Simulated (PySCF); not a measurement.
# C₃H₇NSi: core binding energies at several levels of theory

Aim: compute the core binding energies of C₃H₇NSi (`C=C/C=N/[SiH3]`) at several levels, and see how far they spread and what each costs.

Programs: PySCF 2.14.0, with density-fitted response routines of our own. Each step states its level of theory. These are calculated values for one molecule in the gas phase, unless marked as measured. Atoms count from 0, in the outputs and in this text.

**1. The starting structure**

12 atoms, charge 0, multiplicity 1; geometry from: GFN2-xTB. The atoms were then displaced at random by about 0.01 Å, so the start is not that level's minimum.

Bonds of the start (Å): C0–C1 1.30, C1–C2 1.44, C2–N3 1.29, N3–Si4 1.68, C0–H5 1.10, C0–H6 1.09, C1–H7 1.07, C2–H8 1.12, Si4–H9 1.47, Si4–H10 1.48, Si4–H11 1.45.

**2. Optimising the geometry at PBE0-D3(BJ)/def2-SVP**

Job settings and geometry (Å):

```
{"job": {"xc": "PBE0", "basis": "def2-SVP", "d3": "d3bj", "grid": 1, "shake": 0.01, "kind": "geom"}, "charge": 0, "multiplicity": 1}
C     -2.520670     0.646870     0.360270
C     -1.571110    -0.132250    -0.062970
C     -0.181110     0.173360     0.129260
N      0.774290    -0.570150    -0.322600
Si     2.452090    -0.539950    -0.322380
H     -3.583880     0.448040     0.189050
H     -2.319200     1.591940     0.875100
H     -1.758610    -1.043770    -0.590940
H      0.044290     1.102160     0.721290
H      2.815880    -1.787160     0.358260
H      3.084170     0.596730     0.382070
H      2.803560    -0.514090    -1.725440
```

Launch:

```bash
OMP_NUM_THREADS=1 python probes_run.py task.json out
```

The driver reads the jobs from task.json and runs them one after another.

Log:

```text
step   0  E = -462.18644500  max force = 0.063866
step   1  E = -462.19483051  max force = 0.013480
step   2  E = -462.19494172  max force = 0.009628
step   3  E = -462.19570213  max force = 0.005304
step   4  E = -462.19551942  max force = 0.005522
step   5  E = -462.19597488  max force = 0.001651
step   6  E = -462.19602663  max force = 0.000597
step   7  E = -462.19603667  max force = 0.000502
step   8  E = -462.19604344  max force = 0.000296
optimisation converged
```

It took 59 s on 1 thread of Arm Neoverse N1, shared host; peak memory 0.44 GiB.

Step by step: (the energy doesn't fall at every step)

```csv
step,energy from step 0 (eV),largest force component (eV/Å)
0,0.0000,3.2841
1,-0.2282,0.6932
2,-0.2312,0.4951
3,-0.2519,0.2727
4,-0.2469,0.2840
5,-0.2593,0.0849
6,-0.2607,0.0307
7,-0.2610,0.0258
8,-0.2612,0.0152
```

Close pairs (by a distance rule), those that changed most:

```csv
bond,before (Å),after (Å),change (Å)
N3–Si4,1.678,1.748,+0.069
Si4–H11,1.447,1.492,+0.046
C0–C1,1.299,1.339,+0.039
C1–C2,1.436,1.463,+0.026
Si4–H9,1.467,1.492,+0.025
C1–H7,1.070,1.095,+0.025
Si4–H10,1.479,1.504,+0.025
C2–N3,1.292,1.271,-0.021
```

The final coordinates are the input of the step that follows.

```csv
at the end point,value
point group (found at 0.08 Å tolerance),Cs
"rotational constants (GHz, main isotopes)","25.430, 1.493, 1.434"
dipole moment (D),1.94
```

**3. Core-electron binding energies: SCAN, X2C**

Job settings and geometry (Å):

```
{"job": {"kind": "xps"}, "charge": 0, "multiplicity": 1}
C     -2.463392     0.839683     0.448685
C     -1.615129    -0.068057    -0.049784
C     -0.163644     0.081200     0.050469
N      0.646146    -0.777140    -0.420999
Si     2.388390    -0.661743    -0.349264
H     -3.546599     0.721091     0.369410
H     -2.094940     1.737592     0.956276
H     -1.967914    -0.969972    -0.559911
H      0.168696     1.008193     0.573488
H      2.915998    -1.871207     0.346678
H      2.858253     0.569151     0.375441
H      2.917695    -0.639284    -1.744205
```

With the program's defaults for keys left out, this is: delta-SCF UKS SCAN, pcX-2 on the ionised atom, pcseg-1 elsewhere, spin-free X2C.

Log:

```text
ground state, core basis on atom 0 (C), 140 functions
  cycle   1  E = -463.18908412  |g| = 4.71e-01
  cycle   2  E = -463.04800519  |g| = 8.65e-01
  cycle   3  E = -463.22945508  |g| = 2.34e-01
  cycle   4  E = -463.24382121  |g| = 4.42e-02
  cycle   5  E = -463.24425803  |g| = 2.45e-02
  cycle   6  E = -463.24441086  |g| = 8.58e-03
  cycle   7  E = -463.24443046  |g| = 9.55e-04
  cycle   8  E = -463.24443022  |g| = 3.06e-04
  E(ground) = -463.28487609 Eh
hole in C 1s of atom 0
  cycle   1  E = -451.97437468  |g| = 1.50e+00
  cycle   2  E = -450.18557156  |g| = 2.15e+00
  cycle   3  E = -452.10833567  |g| = 9.11e-01
  cycle   4  E = -452.45377361  |g| = 4.81e-01
  cycle   5  E = -452.55241320  |g| = 1.59e-01
  cycle   6  E = -452.56346189  |g| = 5.40e-02
  cycle   7  E = -452.56489186  |g| = 1.33e-02
  cycle   8  E = -452.56505170  |g| = 7.45e-03
  cycle   9  E = -452.56513575  |g| = 5.73e-03
  cycle  10  E = -452.56522872  |g| = 4.16e-03
  cycle  11  E = -452.56534117  |g| = 2.53e-03
  cycle  12  E = -452.56537529  |g| = 1.32e-03
  cycle  13  E = -452.56537965  |g| = 6.32e-04
  cycle  14  E = -452.56538106  |g| = 3.03e-04
  E(ion) = -452.60483798 Eh   <S^2> = 0.8267   hole on atom = 1.000   binding energy = 290.619 eV
ground state, core basis on atom 1 (C), 140 functions
  cycle   1  E = -463.24517503  |g| = 6.27e-02
  cycle   2  E = -463.24425765  |g| = 6.49e-02
  cycle   3  E = -463.24484183  |g| = 4.50e-02
  cycle   4  E = -463.24536319  |g| = 1.56e-02
  cycle   5  E = -463.24542154  |g| = 2.83e-03
  cycle   6  E = -463.24542386  |g| = 5.04e-04
  cycle   7  E = -463.24542317  |g| = 1.35e-04
  E(ground) = -463.28623122 Eh
hole in C 1s of atom 1
  cycle   1  E = -451.97950716  |g| = 1.51e+00
  cycle   2  E = -449.35089575  |g| = 2.36e+00
  cycle   3  E = -452.10283256  |g| = 8.17e-01
  cycle   4  E = -452.36043616  |g| = 6.13e-01
  cycle   5  E = -452.54416361  |g| = 1.51e-01
  cycle   6  E = -452.55449909  |g| = 5.19e-02
  cycle   7  E = -452.55570016  |g| = 1.94e-02
  cycle   8  E = -452.55594748  |g| = 1.02e-02
  cycle   9  E = -452.55606723  |g| = 6.15e-03
  cycle  10  E = -452.55616806  |g| = 4.91e-03
  cycle  11  E = -452.55627922  |g| = 4.25e-03
  cycle  12  E = -452.55637792  |g| = 2.68e-03
  cycle  13  E = -452.55643545  |g| = 1.72e-03
  cycle  14  E = -452.55645272  |g| = 8.28e-04
  cycle  15  E = -452.55645609  |g| = 3.93e-04
  E(ion) = -452.59585020 Eh   <S^2> = 0.8661   hole on atom = 1.000   binding energy = 290.900 eV
ground state, core basis on atom 2 (C), 140 functions
  cycle   1  E = -463.24617523  |g| = 5.94e-02
  cycle   2  E = -463.24579260  |g| = 4.39e-02
  cycle   3  E = -463.24561188  |g| = 4.98e-02
  cycle   4  E = -463.24626816  |g| = 1.14e-02
  cycle   5  E = -463.24630059  |g| = 2.02e-03
  cycle   6  E = -463.24630288  |g| = 5.02e-04
  cycle   7  E = -463.24630325  |g| = 6.49e-05
  E(ground) = -463.28665276 Eh
hole in C 1s of atom 2
  cycle   1  E = -451.93701877  |g| = 1.51e+00
  cycle   2  E = -449.88637590  |g| = 2.32e+00
  cycle   3  E = -452.28528308  |g| = 6.13e-01
  cycle   4  E = -452.29464690  |g| = 6.13e-01
  cycle   5  E = -452.44593458  |g| = 3.32e-01
  cycle   6  E = -452.51321865  |g| = 5.32e-02
  cycle   7  E = -452.51417314  |g| = 4.14e-02
  cycle   8  E = -452.51533962  |g| = 1.15e-02
  cycle   9  E = -452.51559250  |g| = 8.95e-03
  cycle  10  E = -452.51587407  |g| = 7.71e-03
  cycle  11  E = -452.51625348  |g| = 5.80e-03
  cycle  12  E = -452.51646329  |g| = 3.36e-03
  cycle  13  E = -452.51649772  |g| = 1.58e-03
  cycle  14  E = -452.51651167  |g| = 7.75e-04
  cycle  15  E = -452.51651367  |g| = 3.41e-04
  E(ion) = -452.55473763 Eh   <S^2> = 0.9194   hole on atom = 1.000   binding energy = 292.030 eV
ground state, core basis on atom 3 (N), 140 functions
  cycle   1  E = -463.25888708  |g| = 7.53e-02
  cycle   2  E = -463.25856545  |g| = 4.53e-02
  cycle   3  E = -463.25808479  |g| = 6.34e-02
  cycle   4  E = -463.25898452  |g| = 1.11e-02
  cycle   5  E = -463.25902285  |g| = 2.25e-03
  cycle   6  E = -463.25902226  |g| = 6.43e-04
  cycle   7  E = -463.25902223  |g| = 9.43e-05
  E(ground) = -463.29798770 Eh
hole in N 1s of atom 3
  cycle   1  E = -447.68522168  |g| = 1.87e+00
  cycle   2  E = -446.32545131  |g| = 2.36e+00
  cycle   3  E = -448.16127298  |g| = 6.85e-01
  cycle   4  E = -448.22551440  |g| = 5.34e-01
  cycle   5  E = -448.40755539  |g| = 1.56e-01
  cycle   6  E = -448.41945206  |g| = 6.62e-02
  cycle   7  E = -448.42167276  |g| = 1.28e-02
  cycle   8  E = -448.42175413  |g| = 6.72e-03
  cycle   9  E = -448.42178177  |g| = 2.83e-03
  cycle  10  E = -448.42179169  |g| = 1.18e-03
  cycle  11  E = -448.42179691  |g| = 6.75e-04
  cycle  12  E = -448.42179911  |g| = 3.41e-04
  E(ion) = -448.45960284 Eh   <S^2> = 0.7837   hole on atom = 1.000   binding energy = 403.773 eV
ground state, core basis on atom 4 (Si), 151 functions
  cycle   1  E = -463.34017366  |g| = 2.88e-01
  cycle   2  E = -463.34015965  |g| = 4.41e-02
  cycle   3  E = -463.33954682  |g| = 5.96e-02
  cycle   4  E = -463.34021036  |g| = 2.82e-02
  cycle   5  E = -463.34039622  |g| = 3.46e-03
  cycle   6  E = -463.34039933  |g| = 9.92e-04
  cycle   7  E = -463.34040346  |g| = 1.89e-04
  E(ground) = -463.33916038 Eh
hole in Si 1s of atom 4
  cycle   1  E = -394.41245788  |g| = 4.35e+00
  cycle   2  E = -394.27626115  |g| = 2.22e+00
  cycle   3  E = -394.83767892  |g| = 9.58e-01
  cycle   4  E = -395.33960400  |g| = 4.65e-01
  cycle   5  E = -395.39924516  |g| = 3.66e-01
  cycle   6  E = -395.46620650  |g| = 9.16e-02
  cycle   7  E = -395.47014409  |g| = 3.31e-02
  cycle   8  E = -395.47057987  |g| = 2.00e-02
  cycle   9  E = -395.47080379  |g| = 3.11e-03
  cycle  10  E = -395.47080926  |g| = 6.62e-04
  cycle  11  E = -395.47081101  |g| = 3.06e-04
  E(ion) = -395.47694038 Eh   <S^2> = 0.7523   hole on atom = 1.000   binding energy = 1846.625 eV
hole in Si 2p of atom 4
  cycle   1  E = -459.07170208  |g| = 1.23e+00
  cycle   2  E = -458.83187864  |g| = 1.15e+00
  cycle   3  E = -459.31036973  |g| = 3.52e-01
  cycle   4  E = -459.37944374  |g| = 1.74e-01
  cycle   5  E = -459.38765753  |g| = 1.31e-01
  cycle   6  E = -459.39632907  |g| = 2.46e-02
  cycle   7  E = -459.39668100  |g| = 6.31e-03
  cycle   8  E = -459.39668851  |g| = 5.02e-03
  cycle   9  E = -459.39670192  |g| = 7.42e-04
  cycle  10  E = -459.39670257  |g| = 4.22e-04
  E(ion) = -459.40639468 Eh   <S^2> = 0.7520   hole on atom = 1.002   binding energy = 107.016 eV
  2p3/2 = 106.787 eV   2p1/2 = 107.411 eV
```

It took 61 s on 1 thread of Arm Neoverse N1, shared host; peak memory 0.54 GiB.

The holes in one table. −ε is the ground-state orbital energy:

```csv
hole,stands for,environment,ΔSCF (eV; 2p as the shell's mean),−ε (eV),⟨S²⟩
C1s on C0,C0,terminal =CH2 carbon,290.62,274.3,0.827
C1s on C1,C1,alkene CH,290.90 (doubtful),274.2,0.866
C1s on C2,C2,C=N carbon,292.03 (doubtful),275.4,0.919
N1s on N3,N3,imine nitrogen,403.77,385.6,0.784
Si1s on Si4,Si4,"silicon bonded to N, 3 H",1846.63,1793.4,0.752
Si2p on Si4,Si4,"silicon bonded to N, 3 H",107.00,96.2,0.752
```

Doubtful: the ion did not converge, its hole moved, or its ⟨S²⟩ is well above 0.75.

With the spin-orbit splitting: Si4 2p3/2 106.79, 2p1/2 107.41 eV. The table gives each 2p level as the mean over the whole 2p shell (two parts 2p3/2, one part 2p1/2), which differs a little from the single hole in the log.

**4. X-ray photoelectron lines: B3LYP, X2C**

Same as in step 3 but for these lines:

```diff
@@ -1,2 +1,2 @@
-{"job": {"kind": "xps"}, "charge": 0, "multiplicity": 1}
+{"job": {"kind": "xps", "xc": "B3LYP"}, "charge": 0, "multiplicity": 1}
 C     -2.463392     0.839683     0.448685
```

Method: delta-SCF UKS B3LYP, pcX-2 on the ionised atom, pcseg-1 elsewhere, spin-free X2C.

Log:

```text
ground state, core basis on atom 0 (C), 140 functions
  cycle   1  E = -463.32787027  |g| = 4.22e-01
  cycle   2  E = -463.24068844  |g| = 7.45e-01
  cycle   3  E = -463.36715489  |g| = 1.37e-01
  cycle   4  E = -463.37169523  |g| = 3.64e-02
  cycle   5  E = -463.37201320  |g| = 1.40e-02
  cycle   6  E = -463.37206623  |g| = 2.69e-03
  cycle   7  E = -463.37206923  |g| = 3.54e-04
  E(ground) = -463.37213586 Eh
hole in C 1s of atom 0
  cycle   1  E = -452.10616902  |g| = 1.51e+00
  cycle   2  E = -450.44157395  |g| = 2.11e+00
  cycle   3  E = -452.29926459  |g| = 8.54e-01
  cycle   4  E = -452.61286191  |g| = 4.04e-01
  cycle   5  E = -452.67849657  |g| = 1.29e-01
  cycle   6  E = -452.68554451  |g| = 4.31e-02
  cycle   7  E = -452.68639840  |g| = 7.50e-03
  cycle   8  E = -452.68644224  |g| = 2.78e-03
  cycle   9  E = -452.68645241  |g| = 1.91e-03
  cycle  10  E = -452.68645875  |g| = 9.06e-04
  cycle  11  E = -452.68646221  |g| = 4.26e-04
  E(ion) = -452.68647867 Eh   <S^2> = 0.7736   hole on atom = 1.000   binding energy = 290.772 eV
ground state, core basis on atom 1 (C), 140 functions
  cycle   1  E = -463.37281148  |g| = 4.33e-02
  cycle   2  E = -463.37268828  |g| = 2.77e-02
  cycle   3  E = -463.37272722  |g| = 2.44e-02
  cycle   4  E = -463.37287710  |g| = 2.76e-03
  cycle   5  E = -463.37287967  |g| = 2.90e-04
  E(ground) = -463.37293541 Eh
hole in C 1s of atom 1
  cycle   1  E = -452.11135761  |g| = 1.52e+00
  cycle   2  E = -449.72430201  |g| = 2.27e+00
  cycle   3  E = -452.31109551  |g| = 7.52e-01
  cycle   4  E = -452.56300019  |g| = 4.92e-01
  cycle   5  E = -452.67037454  |g| = 1.24e-01
  cycle   6  E = -452.67660072  |g| = 5.11e-02
  cycle   7  E = -452.67769783  |g| = 1.44e-02
  cycle   8  E = -452.67783628  |g| = 4.43e-03
  cycle   9  E = -452.67786584  |g| = 2.50e-03
  cycle  10  E = -452.67788486  |g| = 1.38e-03
  cycle  11  E = -452.67789636  |g| = 7.18e-04
  cycle  12  E = -452.67789686  |g| = 2.03e-04
  E(ion) = -452.67792669 Eh   <S^2> = 0.7779   hole on atom = 1.000   binding energy = 291.026 eV
ground state, core basis on atom 2 (C), 140 functions
  cycle   1  E = -463.37345417  |g| = 4.47e-02
  cycle   2  E = -463.37336456  |g| = 2.78e-02
  cycle   3  E = -463.37342844  |g| = 2.25e-02
  cycle   4  E = -463.37352790  |g| = 7.45e-03
  cycle   5  E = -463.37354017  |g| = 6.91e-04
  cycle   6  E = -463.37353984  |g| = 2.28e-04
  E(ground) = -463.37361680 Eh
hole in C 1s of atom 2
  cycle   1  E = -452.06859378  |g| = 1.51e+00
  cycle   2  E = -450.48525140  |g| = 2.20e+00
  cycle   3  E = -452.50619751  |g| = 4.66e-01
  cycle   4  E = -452.56346388  |g| = 3.68e-01
  cycle   5  E = -452.61379193  |g| = 2.02e-01
  cycle   6  E = -452.63463447  |g| = 3.69e-02
  cycle   7  E = -452.63530320  |g| = 1.40e-02
  cycle   8  E = -452.63543377  |g| = 4.92e-03
  cycle   9  E = -452.63547416  |g| = 2.72e-03
  cycle  10  E = -452.63551368  |g| = 1.76e-03
  cycle  11  E = -452.63554003  |g| = 6.44e-04
  cycle  12  E = -452.63554140  |g| = 3.14e-04
  E(ion) = -452.63554815 Eh   <S^2> = 0.7854   hole on atom = 1.000   binding energy = 292.198 eV
ground state, core basis on atom 3 (N), 140 functions
  cycle   1  E = -463.38480750  |g| = 5.73e-02
  cycle   2  E = -463.38420525  |g| = 5.89e-02
  cycle   3  E = -463.38468898  |g| = 3.60e-02
  cycle   4  E = -463.38496913  |g| = 4.48e-03
  cycle   5  E = -463.38497507  |g| = 1.09e-03
  cycle   6  E = -463.38497540  |g| = 7.63e-05
  E(ground) = -463.38496974 Eh
hole in N 1s of atom 3
  cycle   1  E = -447.82129108  |g| = 1.88e+00
  cycle   2  E = -446.70856964  |g| = 2.30e+00
  cycle   3  E = -448.38971401  |g| = 5.47e-01
  cycle   4  E = -448.44178390  |g| = 4.15e-01
  cycle   5  E = -448.54424474  |g| = 1.01e-01
  cycle   6  E = -448.54863447  |g| = 3.14e-02
  cycle   7  E = -448.54913344  |g| = 7.99e-03
  cycle   8  E = -448.54916501  |g| = 3.09e-03
  cycle   9  E = -448.54917157  |g| = 9.08e-04
  cycle  10  E = -448.54917531  |g| = 4.04e-04
  E(ion) = -448.54910817 Eh   <S^2> = 0.7665   hole on atom = 1.000   binding energy = 403.704 eV
ground state, core basis on atom 4 (Si), 151 functions
  cycle   1  E = -463.44041266  |g| = 1.66e-01
  cycle   2  E = -463.44037297  |g| = 4.98e-02
  cycle   3  E = -463.44005931  |g| = 5.50e-02
  cycle   4  E = -463.44064064  |g| = 1.87e-02
  cycle   5  E = -463.44072108  |g| = 2.07e-03
  cycle   6  E = -463.44072245  |g| = 2.30e-04
  E(ground) = -463.44098486 Eh
hole in Si 1s of atom 4
  cycle   1  E = -394.54887898  |g| = 4.39e+00
  cycle   2  E = -394.79808570  |g| = 2.04e+00
  cycle   3  E = -395.37837340  |g| = 6.56e-01
  cycle   4  E = -395.58467064  |g| = 2.64e-01
  cycle   5  E = -395.61891171  |g| = 1.24e-01
  cycle   6  E = -395.62514244  |g| = 4.10e-02
  cycle   7  E = -395.62591097  |g| = 9.21e-03
  cycle   8  E = -395.62594949  |g| = 4.84e-03
  cycle   9  E = -395.62596261  |g| = 5.32e-04
  cycle  10  E = -395.62596276  |g| = 2.19e-04
  E(ion) = -395.62620270 Eh   <S^2> = 0.7519   hole on atom = 1.000   binding energy = 1845.334 eV
hole in Si 2p of atom 4
  cycle   1  E = -459.17824566  |g| = 1.22e+00
  cycle   2  E = -459.14284306  |g| = 1.01e+00
  cycle   3  E = -459.47582029  |g| = 2.22e-01
  cycle   4  E = -459.50265535  |g| = 8.91e-02
  cycle   5  E = -459.50545685  |g| = 5.75e-02
  cycle   6  E = -459.50689645  |g| = 1.28e-02
  cycle   7  E = -459.50698873  |g| = 1.94e-03
  cycle   8  E = -459.50698960  |g| = 1.25e-03
  cycle   9  E = -459.50699002  |g| = 2.67e-04
  E(ion) = -459.50725601 Eh   <S^2> = 0.7522   hole on atom = 1.002   binding energy = 107.042 eV
  2p3/2 = 106.819 eV   2p1/2 = 107.438 eV
```

It took 70 s on 1 thread of Arm Neoverse N1, shared host; peak memory 0.55 GiB.

The holes in one table. −ε is the ground-state orbital energy:

```csv
hole,stands for,environment,ΔSCF (eV; 2p as the shell's mean),−ε (eV),⟨S²⟩
C1s on C0,C0,terminal =CH2 carbon,290.77,277.7,0.774
C1s on C1,C1,alkene CH,291.03,277.5,0.778
C1s on C2,C2,C=N carbon,292.20,278.7,0.785
N1s on N3,N3,imine nitrogen,403.70,389.4,0.767
Si1s on Si4,Si4,"silicon bonded to N, 3 H",1845.33,1803.0,0.752
Si2p on Si4,Si4,"silicon bonded to N, 3 H",107.02,98.9,0.752
```

With the spin-orbit splitting: Si4 2p3/2 106.82, 2p1/2 107.44 eV. The table gives each 2p level as the mean over the whole 2p shell (two parts 2p3/2, one part 2p1/2), which differs a little from the single hole in the log.

[end of part 1 of 4]
